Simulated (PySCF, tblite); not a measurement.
# CH10Ga2P2SZn, a small molecule taken as a stand-in for a surface group (GaP 2-ring, Ga site): infrared bands, NMR shifts and electronic excitations, part 2 of 2

tblite 0.8.0 and PySCF 2.14.0. Atoms count from 0, parts from 1. The steps go on from the part before.

## Step 4: NMR shieldings: PBE0/pcSseg-1

Job settings and geometry (Å):

```
{"job": {"kind": "nmr", "xc": "PBE0", "basis": "pcSseg-1"}, "charge": 0, "multiplicity": 1}
P      0.867243     0.355344    -1.605935
Ga     1.822945    -0.398772     0.515476
P      0.134447     1.054571     1.524339
Ga    -0.888185     1.900110    -0.633835
S     -2.996772     1.458075    -1.023660
Zn    -2.459671    -0.672069    -0.422250
C     -1.241661    -2.163963     0.192473
H      0.818202    -0.357708    -2.788964
H      1.812117     1.270066    -2.040875
H      1.754876    -1.908032     0.837443
H      3.176372     0.366657     0.660910
H      0.887527     2.151317     1.909609
H     -0.478511     0.877624     2.750523
H     -0.266222     3.327364    -0.806262
H     -0.820113    -1.873966     1.156292
H     -1.696404    -3.140721     0.302505
H     -0.426191    -2.245898    -0.527790
```

Method: GIAO PBE0/pcSseg-1 NMR shielding, non-relativistic, gas phase.

What it wrote:

```text
coarse grid: 71312 points
cycle   1  E = -6752.1043457080  dE = -1.137e+00  |g| = 1.696e+00  |ddm| = 4.099e+00
cycle   2  E = -6751.7788955907  dE =  3.255e-01  |g| = 2.466e+00  |ddm| = 2.179e+00
cycle   3  E = -6752.3409798261  dE = -5.621e-01  |g| = 3.702e-01  |ddm| = 1.453e+00
cycle   4  E = -6752.3504927933  dE = -9.513e-03  |g| = 1.163e-01  |ddm| = 1.894e-01
cycle   5  E = -6752.3515663259  dE = -1.074e-03  |g| = 1.924e-02  |ddm| = 6.501e-02
cycle   6  E = -6752.3516572726  dE = -9.095e-05  |g| = 5.296e-03  |ddm| = 2.972e-02
cycle   7  E = -6752.3516650367  dE = -7.764e-06  |g| = 2.002e-03  |ddm| = 7.778e-03
final grid: 140144 points
cycle   8  E = -6752.3516110744  dE =  1.047e-06  |g| = 2.987e-03  |ddm| = 5.823e-03
cycle   9  E = -6752.3516081321  dE =  2.942e-06  |g| = 4.587e-03  |ddm| = 7.730e-03
cycle  10  E = -6752.3516131813  dE = -5.049e-06  |g| = 2.467e-04  |ddm| = 4.747e-03
cycle  11  E = -6752.3516131954  dE = -1.406e-08  |g| = 6.052e-05  |ddm| = 2.879e-04
cycle  12  E = -6752.3516131958  dE = -3.674e-10  |g| = 1.148e-05  |ddm| = 3.943e-05
converged SCF energy = -6752.3516131958

GIAO shielding tensors (ppm)
atom      isotropic    diamagn.    paramagn.     s11        s22        s33       span
  0 P      522.654     970.818    -448.164    460.878    523.123    583.961    123.084
  1 Ga    1520.042    2638.485   -1118.443   1459.863   1542.009   1558.254     98.391
  2 P      522.702     970.824    -448.121    460.734    523.309    584.064    123.329
  3 Ga    1428.401    2639.077   -1210.676   1300.970   1394.825   1589.409    288.439
  4 S      692.884    1058.450    -365.566    571.199    706.199    801.254    230.055
  5 Zn    1626.553    2525.029    -898.476   1193.083   1242.248   2444.328   1251.245
  6 C      185.049     252.970     -67.921    178.338    184.335    192.474     14.136
  7 H       28.894      30.837      -1.943     23.639     24.802     38.240     14.601
  8 H       28.766      32.133      -3.368     24.463     25.135     36.699     12.237
  9 H       26.600      29.157      -2.557     19.663     23.393     36.745     17.082
 10 H       26.734      29.248      -2.515     20.757     21.139     38.305     17.547
 11 H       28.768      32.137      -3.369     24.459     25.137     36.708     12.248
 12 H       28.899      30.846      -1.947     23.644     24.815     38.237     14.593
 13 H       25.675      28.541      -2.866     19.454     20.118     37.454     17.999
 14 H       31.058      32.775      -1.716     25.624     30.992     36.558     10.934
 15 H       31.244      28.833       2.410     25.211     27.256     41.264     16.053
 16 H       31.060      32.782      -1.721     25.620     30.995     36.566     10.946
```

Wall time 85 s (1 thread of Arm Neoverse V2, shared host); peak memory 1.4 GiB.

Shifts follow as δ = σ(reference) − σ, with reference shieldings (ppm) from runs at the same level and on the same kind of geometry: 1H TMS 31.72, 13C TMS 186.9, 31P H3PO4 318.4, 33S CS2 504. The references are single molecules in the gas phase, so shifts against H2O, NH3, PH3, H3PO4 or CFCl3 are not on the usual liquid scales and can be off by tens of ppm. Atoms listed in one row are averaged.

```tsv
atoms	environment	σ (ppm)	δ (ppm)
C6	carbon bonded to Zn, 3 H	185.0	1.9
H13	hydrogen on a Ga bonded to 2 P, S	25.68	6.04
H9	hydrogen on a Ga bonded to 2 P	26.60	5.12
H10	hydrogen on a Ga bonded to 2 P	26.73	4.98
H8, H11	hydrogen on a phosphorus bonded to 2 Ga	28.77	2.95
H7, H12	hydrogen on a phosphorus bonded to 2 Ga	28.90	2.82
H14, H16	hydrogen on a carbon bonded to Zn	31.06	0.66
H15	hydrogen on a carbon bonded to Zn	31.24	0.47
P0, P2	phosphorus bonded to 2 Ga, 2 H	522.7	-204.3
Ga3	Ga bonded to 2 P, S, H	1428	–
Ga1	Ga bonded to 2 P, 2 H	1520	–
S4	sulfur bonded to Ga, Zn	693	-189
Zn5	Zn bonded to C, S	1627	–
```

Charges from the same density, by scheme (e):

```tsv
atoms	Mulliken	IAO	Hirshfeld	ESP fit
P0, P2	-0.36	-0.01	0.03	-0.42
Ga1	0.21	0.14	0.22	0.49
Ga3	0.40	0.18	0.22	0.40
S4	-0.57	-0.76	-0.35	-0.54
Zn5	0.62	1.17	0.43	0.68
C6	-0.65	-0.93	-0.26	-0.86
```

Mayer bond orders: P0–Ga1 0.63, Ga1–P2 0.63, P2–Ga3 0.59, Ga3–S4 1.04, S4–Zn5 0.85, Zn5–C6 0.90, Ga3–P0 0.59.

Ring of atoms P0, Ga1, P2, Ga3: NICS(0) -2.8, NICS(1) -1.8, NICS(1)zz 1.8 ppm (means of both faces; NICS(1) differs between them: -3.2 and -0.3).

Orbitals, density, ELF and potential are computed afterwards from the orbital file.

Frontier orbitals at PBE0/pcSseg-1, with the share of their density that lies nearest to each atom:

```tsv
orbital	energy (eV)	lies on
HOMO	-6.85	S4 73 %; P0, P2 about 7 % each
LUMO	-1.24	Zn5 17 %; P0, P2 about 11 % each; H7, H12 about 8 % each
```

ELF in a plane through or near 9 of the atoms.

Values, 10 rows by 14 columns:
```
0.00 0.00 0.00 0.00 0.00 0.00 0.00 0.00 0.00 0.00 0.00 0.00 0.00 0.00
0.00 0.00 0.00 0.00 0.00 0.16 0.72 0.76 0.34 0.01 0.00 0.00 0.00 0.00
0.00 0.00 0.00 0.13 0.03 0.28 0.27 0.50 0.75 0.18 0.02 0.00 0.00 0.00
0.00 0.00 0.80 1.00 0.95 0.47 0.17 0.46 0.49 0.60 0.24 0.04 0.00 0.00
0.00 0.00 0.55 1.00 0.83 0.20 0.15 0.07 0.16 0.68 0.69 0.73 0.04 0.00
0.00 0.00 0.00 0.00 0.01 0.05 0.11 0.07 0.04 0.63 0.71 0.99 0.32 0.00
0.00 0.00 0.00 0.01 0.16 0.40 0.66 0.28 0.73 0.02 0.04 0.02 0.00 0.00
0.00 0.00 0.00 0.16 1.00 1.00 0.33 0.63 1.00 0.97 0.01 0.00 0.00 0.00
0.00 0.00 0.00 0.00 0.31 0.85 0.12 0.04 0.21 0.01 0.00 0.00 0.00 0.00
0.00 0.00 0.00 0.00 0.00 0.00 0.00 0.00 0.00 0.00 0.00 0.00 0.00 0.00
```
The map spans 12.4 Å across and 12.2 Å up, centred on the molecule. Atoms in the plane (x, y in Å): Ga1 (-0.4, -1.9), Ga3 (-1.4, 1.7), S4 (-0.1, 3.5), Zn5 (1.6, 2.0), C6 (2.5, 0.2), H9 (1.0, -2.5), H10 (-1.6, -2.8), H13 (-2.9, 1.8), H15 (3.6, 0.2).

log10 of the density (e/Å³) in the same plane.

Values, 10 rows by 14 columns:
```
-4.0 -4.0 -4.0 -4.0 -4.0 -3.7 -2.9 -2.9 -3.0 -3.2 -3.7 -4.0 -4.0 -4.0
-4.0 -4.0 -4.0 -4.0 -3.0 -1.9 -1.0 -0.8 -1.5 -2.6 -3.7 -4.0 -4.0 -4.0
-4.0 -4.0 -3.0 -2.3 -1.9 -1.1  0.2  1.3 -0.5 -1.4 -2.3 -3.3 -4.0 -4.0
-4.0 -3.5 -2.0 -0.7 -0.3  0.8 -0.2 -0.6  0.7  0.9 -1.1 -2.3 -3.7 -4.0
-4.0 -3.6 -2.2 -1.1 -0.6  0.0 -0.5 -1.2 -0.7 -0.1 -0.4 -1.1 -2.5 -4.0
-4.0 -4.0 -3.3 -2.6 -2.0 -1.3 -0.9 -1.2 -1.3  0.1  0.0 -0.5 -2.2 -3.9
-4.0 -4.0 -3.9 -2.7 -1.8 -0.9  1.3  0.3 -0.8 -1.5 -1.9 -2.4 -3.6 -4.0
-4.0 -4.0 -3.8 -2.5 -1.1  0.2 -0.5 -0.5 -0.2 -1.5 -2.8 -4.0 -4.0 -4.0
-4.0 -4.0 -4.0 -3.2 -2.3 -1.9 -2.1 -2.3 -2.3 -2.8 -3.8 -4.0 -4.0 -4.0
-4.0 -4.0 -4.0 -4.0 -4.0 -3.7 -3.7 -3.9 -4.0 -4.0 -4.0 -4.0 -4.0 -4.0
```
The map spans 12.4 Å across and 12.2 Å up, centred on the molecule. Atoms in the plane (x, y in Å): Ga1 (-0.4, -1.9), Ga3 (-1.4, 1.7), S4 (-0.1, 3.5), Zn5 (1.6, 2.0), C6 (2.5, 0.2), H9 (1.0, -2.5), H10 (-1.6, -2.8), H13 (-2.9, 1.8), H15 (3.6, 0.2).

On the surface of density 0.002 e/bohr³ the electrostatic potential runs from -1.09 V near S4 to 2.30 V near Zn5.

## Step 5: Ultraviolet spectrum: BHandHLYP/pcseg-1 in tetrahydrofuran

Same as in step 4 but for these lines:

```diff
@@ -1,2 +1,2 @@
-{"job": {"kind": "nmr", "xc": "PBE0", "basis": "pcSseg-1"}, "charge": 0, "multiplicity": 1}
+{"job": {"kind": "uv", "xc": "BHandHLYP", "basis": "pcseg-1", "nstates": 3, "ntriplets": 0, "tda": false, "solvent": "tetrahydrofuran"}, "charge": 0, "multiplicity": 1}
 P      0.867243     0.355344    -1.605935
```

With the program's defaults for keys left out, this is: TDDFT BHandHLYP/pcseg-1, vertical, IEF-PCM tetrahydrofuran (non-equilibrium linear response), core orbitals frozen in the response.

What it wrote:

```text
coarse grid: 71312 points
cycle   1  E = -6753.2636805905  dE = -1.125e+00  |g| = 6.723e-01  |ddm| = 4.232e+00
cycle   2  E = -6753.2742080165  dE = -1.053e-02  |g| = 6.730e-01  |ddm| = 1.309e+00
cycle   3  E = -6753.3634518445  dE = -8.924e-02  |g| = 4.631e-02  |ddm| = 6.507e-01
cycle   4  E = -6753.3639674289  dE = -5.156e-04  |g| = 1.747e-02  |ddm| = 9.029e-02
cycle   5  E = -6753.3640587394  dE = -9.131e-05  |g| = 3.809e-03  |ddm| = 3.173e-02
cycle   6  E = -6753.3640640460  dE = -5.307e-06  |g| = 9.342e-04  |ddm| = 7.735e-03
final grid: 140144 points
cycle   7  E = -6753.3640266424  dE = -2.893e-07  |g| = 6.747e-04  |ddm| = 3.397e-03
cycle   8  E = -6753.3640266930  dE = -5.056e-08  |g| = 6.143e-04  |ddm| = 1.826e-03
cycle   9  E = -6753.3640267955  dE = -1.025e-07  |g| = 4.905e-05  |ddm| = 7.893e-04
cycle  10  E = -6753.3640267965  dE = -9.895e-10  |g| = 2.965e-05  |ddm| = 1.344e-04
converged SCF energy = -6753.3640267965

Static polarisability (au): isotropic 220.655, principal 197.595 200.905 263.465

Singlet excitations
state   eV       nm        f      main configurations
  1   5.2778    234.9   0.00119   H->L 0.81
  2   5.5634    222.9   0.00464   H->L+1 0.81, H-3->L 0.09
  3   5.5798    222.2   0.01978   H-1->L 0.77
```

Wall time 39 s (1 thread of Arm Neoverse V2, shared host); peak memory 1.1 GiB.

Frontier orbitals and where they lie:

```tsv
orbital	eV	atoms
HOMO−3	-8.76	S4 25 %, P0 23 %, P2 23 %
HOMO−2	-8.41	C6 39 %, Zn5 16 %, S4 14 %
HOMO−1	-7.91	S4 23 %, P0 16 %, P2 16 %
HOMO	-7.58	S4 60 %, P2 12 %, P0 12 %
LUMO	0.19	Ga3 19 %, P2 14 %, P0 14 %
LUMO+1	0.41	Zn5 50 %, Ga3 11 %, Ga1 9 %
LUMO+2	0.60	Ga1 43 %, Ga3 35 %, P0 8 %
```

With each of the 3 states as a Gaussian band of 0.4 eV half-width at 1/e, the curve within the window shown has maxima at 223 nm (ε 1,000) L/(mol cm). Beyond the last state computed it falls off for lack of states. The curve at chosen wavelengths:

```
 nm  ε (L/mol/cm)
211           562
213           681
215           793
217           888
220           986
222          1014
224          1011
226           979
228           922
230           846
233           712
235           616
237           523
239           435
241           356
243           286
246           201
248           156
250           119
252            90
254            68
256            50
259            31
261            23
263            16
265            12
```

Ground-state properties from the same run:

```tsv
property	computed
dipole moment (D)	3.17
polarisability (Å³)	32.70
HOMO–LUMO gap (eV)	7.76
−ε(HOMO) (eV)	7.57
```

## Step 6: Shielding tensors: BHandHLYP/6-31G in chloroform

Same as in step 5 but for these lines:

```diff
@@ -1,2 +1,2 @@
-{"job": {"kind": "uv", "xc": "BHandHLYP", "basis": "pcseg-1", "nstates": 3, "ntriplets": 0, "tda": false, "solvent": "tetrahydrofuran"}, "charge": 0, "multiplicity": 1}
+{"job": {"kind": "nmr", "xc": "BHandHLYP", "basis": "6-31G", "pop": false, "solvent": "chloroform", "grid": 3}, "charge": 0, "multiplicity": 1}
 P      0.867243     0.355344    -1.605935
```

Level: GIAO BHandHLYP/6-31G NMR shielding, non-relativistic, IEF-PCM chloroform.

What it wrote:

```text
coarse grid: 71312 points
cycle   1  E = -6752.8752088009  dE = -9.779e-01  |g| = 3.733e-01  |ddm| = 3.867e+00
cycle   2  E = -6752.8994261119  dE = -2.422e-02  |g| = 3.204e-01  |ddm| = 1.069e+00
cycle   3  E = -6752.9298775054  dE = -3.045e-02  |g| = 4.580e-02  |ddm| = 4.583e-01
cycle   4  E = -6752.9301862284  dE = -3.087e-04  |g| = 2.259e-02  |ddm| = 6.058e-02
cycle   5  E = -6752.9302720483  dE = -8.582e-05  |g| = 3.602e-03  |ddm| = 2.433e-02
cycle   6  E = -6752.9302745823  dE = -2.534e-06  |g| = 1.185e-03  |ddm| = 6.416e-03
final grid: 231888 points
cycle   7  E = -6752.9302242069  dE = -1.825e-07  |g| = 1.002e-03  |ddm| = 2.559e-03
cycle   8  E = -6752.9302242478  dE = -4.084e-08  |g| = 9.197e-04  |ddm| = 1.671e-03
cycle   9  E = -6752.9302243500  dE = -1.023e-07  |g| = 5.501e-05  |ddm| = 7.234e-04
cycle  10  E = -6752.9302243507  dE = -7.112e-10  |g| = 1.402e-05  |ddm| = 8.296e-05
converged SCF energy = -6752.9302243507

GIAO shielding tensors (ppm)
atom      isotropic    diamagn.    paramagn.     s11        s22        s33       span
  0 P      615.442     971.071    -355.629    577.452    609.586    659.287     81.835
  1 Ga    1905.573    2631.326    -725.753   1866.520   1904.485   1945.713     79.193
  2 P      615.544     971.082    -355.538    577.437    609.780    659.415     81.979
  3 Ga    1836.109    2634.182    -798.073   1765.065   1786.531   1956.731    191.666
  4 S      810.739    1059.431    -248.693    689.128    869.512    873.576    184.447
  5 Zn    2013.066    2512.412    -499.347   1688.743   1754.354   2596.099    907.357
  6 C      203.209     250.123     -46.914    199.167    204.693    205.768      6.601
  7 H       31.284      32.573      -1.289     25.724     27.092     41.034     15.310
  8 H       31.291      33.142      -1.851     25.989     27.440     40.443     14.454
  9 H       28.229      29.830      -1.601     21.858     24.568     38.260     16.402
 10 H       28.103      30.487      -2.383     21.777     22.791     39.743     17.966
 11 H       31.294      33.147      -1.853     25.986     27.441     40.454     14.468
 12 H       31.290      32.585      -1.295     25.727     27.107     41.035     15.308
 13 H       26.943      29.902      -2.958     20.562     21.163     39.106     18.545
 14 H       33.268      32.032       1.236     27.847     33.641     38.317     10.470
 15 H       33.341      30.347       2.994     27.493     29.153     43.379     15.886
 16 H       33.271      32.035       1.236     27.845     33.637     38.330     10.484
```

It took 34 s on 1 thread of Arm Neoverse V2, shared host; peak memory 1.3 GiB.

In short: σ C6 203.2, P0 615.5, Ga3 1836, Ga1 1906, H13 26.94, H10 28.10 ppm (means over like atoms).

## Step 7: TDDFT and polarisability: WP04/6-31G

Same as in step 6 but for these lines:

```diff
@@ -1,2 +1,2 @@
-{"job": {"kind": "nmr", "xc": "BHandHLYP", "basis": "6-31G", "pop": false, "solvent": "chloroform", "grid": 3}, "charge": 0, "multiplicity": 1}
+{"job": {"kind": "uv", "xc": "WP04", "basis": "6-31G", "nstates": 6, "ntriplets": 4, "tda": false, "scf": {"max_cycle": 61}, "iso": false}, "charge": 1, "multiplicity": 1}
 P      0.867243     0.355344    -1.605935
```

Method: WP04/6-31G.

What it wrote:

```text
RuntimeError: Electron number 153 and spin 0 are not consistent
Note mol.spin = 2S = Nalpha - Nbeta, not 2S+1
```

Hardware: 1 thread of Arm Neoverse V2, shared host.

Diagnosis: Charge and multiplicity don't fit the number of electrons: an even count needs an odd multiplicity, and the reverse. The remedy is to mend the charge or the multiplicity.

## Step 8: Side by side: NMR shifts

Isotropic shieldings (ppm) of some atoms, chosen among heavy atoms and hydrogens apart, means over like atoms, with basis size and wall time:

```tsv
run	H8	H7	P0	Ga3	Ga1	S4	Zn5	functions	time
PBE0/pcSseg-1	28.77	28.90	522.7	1428	1520	693	1627	266	85 s
BHandHLYP/6-31G in chloroform	31.29	31.29	615.5	1836	1906	811	2013	149	34 s
```

## Step 9: Outcome

What follows sums up all 2 parts.

| quantity | value |
| --- | --- |
| strongest single infrared mode (GFN2-xTB) | 1719 cm⁻¹ |
| 13C shifts against TMS (PBE0/pcSseg-1) | 1.9 ppm |
| 1H shifts against TMS (PBE0/pcSseg-1, means over atoms taken as alike) | 6.04, 5.12, 4.98, 2.95, 2.82, 0.66, 0.47 ppm |
| 31P shifts against H3PO4 (PBE0/pcSseg-1, means over atoms taken as alike) | -204.3 ppm |
| 33S shifts against CS2 (PBE0/pcSseg-1) | -189 ppm |
| shieldings of Ga, Zn (PBE0/pcSseg-1) | Ga3 1428.4, Ga1 1520.0, Zn5 1626.6 ppm |
| surface potential, least and greatest | -1.09 V and 2.30 V |
| lowest singlet (BHandHLYP/pcseg-1) | 5.28 eV (235 nm), f = 0.001 |
| brightest single state of those computed | state 3, 5.58 eV, f = 0.020 |
| range of the shielding of Ga3 | 1428 to 1836 ppm |
| runs | 6, of which 1 failed and 0 ended on unsound input |

No mode is imaginary at GFN2-xTB; the softest lies at 35 cm⁻¹. At PBE0/pcSseg-1: The largest span, 1251 ppm, is at Zn5, where the paramagnetic term is -898 ppm. At PBE0/pcSseg-1, counted by nearest atom on the grid, the HOMO lies on S4 73 %; P0, P2 about 7 % each, the LUMO on Zn5 17 %; P0, P2 about 11 % each. The first singlet state (HOMO→LUMO 0.81) lies at 5.28 eV and is weak; of the 3 states computed, the strongest absorption comes from states 2 to 3 together at 5.58 eV (the last computed, so partners may be missing). In ppm, Ga3 moves most: its shielding spreads over 408 ppm, from 1428 (PBE0/pcSseg-1) to 1836 (BHandHLYP/6-31G in chloroform). Tight-binding geometries are rough for metal atoms; that holds for every run here that uses one unrelaxed. Spin-orbit coupling is left out, which matters for shieldings and couplings at and beside the heavy atoms. A capped cluster stands for the solid here, so long-range fields and strain are missing, and bands or shifts of the capping hydrogens have no counterpart in it.
